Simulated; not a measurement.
# In2O3: one candidate of a structure search

The task: take a trial cell of In2O3 to zero force and stress.

Computed with an electronic-structure code (DFT PBE, scalar-relativistic, plane waves, PAW, unless a step's input says otherwise).

## (1) The structure to begin with

Symmetry: Pm-3m, No. 221, cubic system. The conventional cell has a = 4.249 Å, b = 4.249 Å, c = 4.249 Å, α = 90.00°, β = 90.00°, γ = 90.00°. In (site symmetry m-3m) has 6 O at 2.12 Å as nearest neighbours. In (site symmetry m-3m) is surrounded by 12 O at 3.00 Å. O (site symmetry 4/mmm) is surrounded by 6 In at 2.12 to 3.00 Å.

Structure file:

```
CELL_PARAMETERS angstrom
4.24867 0.00000 0.00000
0.00000 4.24867 0.00000
0.00000 0.00000 4.24867
ATOMIC_POSITIONS crystal
In 0.50000 0.50000 0.50000
In 0.00000 0.00000 0.00000
O 0.00000 0.50000 0.50000
O 0.50000 0.00000 0.50000
O 0.50000 0.50000 0.00000
```

A structure generator made this guess: random cell by space group and Wyckoff sites (Pm-3m, No. 221). Its size is a rough estimate.

## (2) A first look at the guess

The input, input.yaml:

```yaml
crystal:
  lattice:
    - [4.24867197, 0.0, 0.0]
    - [0.0, 4.24867197, 0.0]
    - [0.0, 0.0, 4.24867197]
  atoms:
    - { symbol: In, position: [0.5, 0.5, 0.5] }
    - { symbol: In, position: [0.0, 0.0, 0.0] }
    - { symbol: O, position: [0.0, 0.5, 0.5] }
    - { symbol: O, position: [0.5, 0.0, 0.5] }
    - { symbol: O, position: [0.5, 0.5, 0.0] }
basis:
  ecutwfc: 420
kpoints:
  mp_grid: { grid: [4, 4, 4] }
hamiltonian:
  xc: pbe
scf:
  occupations: { method: gaussian, width: 0.1 }
  lower_state_search: "off"
output:
  forces: true
  stress: true
  eigenvalues: true
```

The run is started by

```
dft run input.yaml --threads 1 --pin off --max-ram 2048MiB --backend cpu --events-out ev --progress --plain --runs-dir out
```

Log (excerpt; [...] marks lines left out):

```text
Warning: RAYON_NUM_THREADS=1 ignored (pool sized by the plan → 1); use --threads N
[...]
Pseudopotentials: kind: paw
Pseudopotential: In, paw, valence charge 13, recommended cutoff 420 eV (normal), In.paw
Pseudopotential: O, paw, valence charge 6, recommended cutoff 420 eV (normal), O.paw
Functional definition: PBE
[...]
Crystal: 5 atoms, lattice volume = 76.694 Å³
Basis set: ecut = 420 eV, 1503 PW (Γ), exchange–correlation on 60×60×60 points (8 copies of the dense FFT grid, shifted against one another)
Bands: 27, of which v1, the nominal top of the filled ones, is band 22 counted from 1 (21 counted from 0)
Symmetry: 48 space group operations
Space group: Pm-3m (ITA 221), of the structure as read, at distance tolerance 4.2e-5 Å
[...]
SCF converged after 6 iterations
Free energy (F): -12893.796508 eV
[...]
E sigma→0 (E₀):  -12893.790257 eV
Entropy (-TS):   -0.012501 eV (-2.500 meV/atom)
Fermi energy:    6.878954 eV
[...]
--- Forces (eV/Å), atoms counted from 1 ---
  atom   1  In     0.00000000    -0.00000000    -0.00000000
  atom   2  In    -0.00000000     0.00000000    -0.00000000
  atom   3  O      0.00000000    -0.00000000     0.00000000
  atom   4  O     -0.00000000    -0.00000000     0.00000000
  atom   5  O      0.00000000    -0.00000000    -0.00000000
[...]
--- Stress (GPa, compression-positive) ---
       -7.369397       0.000000      -0.000000
        0.000000      -7.369397       0.000000
       -0.000000       0.000000      -7.369397
  P = ⅓ Tr σ = -7.3694 GPa (-73.694 kbar)
--- Band table (eV; the first three rows and the last of 10) ---
[... band rows left out ...]
[...]
```

Run time: 1.4 s. Hardware: 1 thread of Arm Neoverse V1, shared host; peak memory 0.3 GiB.

Read-out: pressure -7.4 GPa, largest force 0.00 eV/Å, gap on this mesh none (metal). A guess like this is first relaxed loosely on the coarse mesh.

## (3) Spin check on a coarse mesh

Edit input.yaml of step 2 so:

```diff
@@ -8,5 +8,5 @@
     - { symbol: In, position: [0.0, 0.0, 0.0] }
-    - { symbol: O, position: [0.0, 0.5, 0.5] }
-    - { symbol: O, position: [0.5, 0.0, 0.5] }
-    - { symbol: O, position: [0.5, 0.5, 0.0] }
+    - { symbol: O, position: [0.0, 0.5, 0.5], spin: 1.0 }
+    - { symbol: O, position: [0.5, 0.0, 0.5], spin: 1.0 }
+    - { symbol: O, position: [0.5, 0.5, 0.0], spin: 1.0 }
 basis:
@@ -24 +24,4 @@
   eigenvalues: true
+  populations: true
+magnetization:
+  spin_polarized: true
```

The run is started by

```
dft run input.yaml --threads 1 --pin off --max-ram 2048MiB --backend cpu --events-out ev --progress --plain --runs-dir out
```

Log (excerpt; [...] marks lines left out):

```text
[...]
SCF converged after 20 iterations
Magnetization: 0.0000 μB (22.0000 up, 22.0000 down)
Absolute magnetization: 0.0000 μB (∫|ρ↑−ρ↓|, with the PAW one-centre terms)
Spin contamination: 0.0000 ħ² per cell (⟨S²⟩ above its minimum at these occupations)
[...]
       -0.000000      -7.369409       0.000000
        0.000000       0.000000      -7.369409
  P = ⅓ Tr σ = -7.3694 GPa (-73.694 kbar)
--- Band table (eV; the first three rows and the last of 20) ---
[...]
--- Löwdin populations: 5 sites ---
  site symbol       q [e]    m [muB]
     0     In     11.8889     0.0000
     1     In     12.0225    -0.0000
     2      O      6.6505     0.0000
     3      O      6.6505     0.0000
     4      O      6.6505     0.0000
  spilling = 0.003114 (of n_electrons = 44.000000)
```

Run time: 6.4 s. Hardware: 1 thread of Arm Neoverse V1, shared host; peak memory 0.32 GiB.

By site:

| atom | Löwdin electrons |
| --- | --- |
| In1 | 11.89 |
| In2 | 12.02 |
| O3 | 6.65 |
| O4 | 6.65 |
| O5 | 6.65 |

The same cell is solved with trial moments on O. The largest site moment that stays is 0.00 μB and the cell's total 0.00 μB. The workflow keeps spin only above 0.25 μB on a site, so the next run goes without spin.

(Continued in part 2 of 3.)
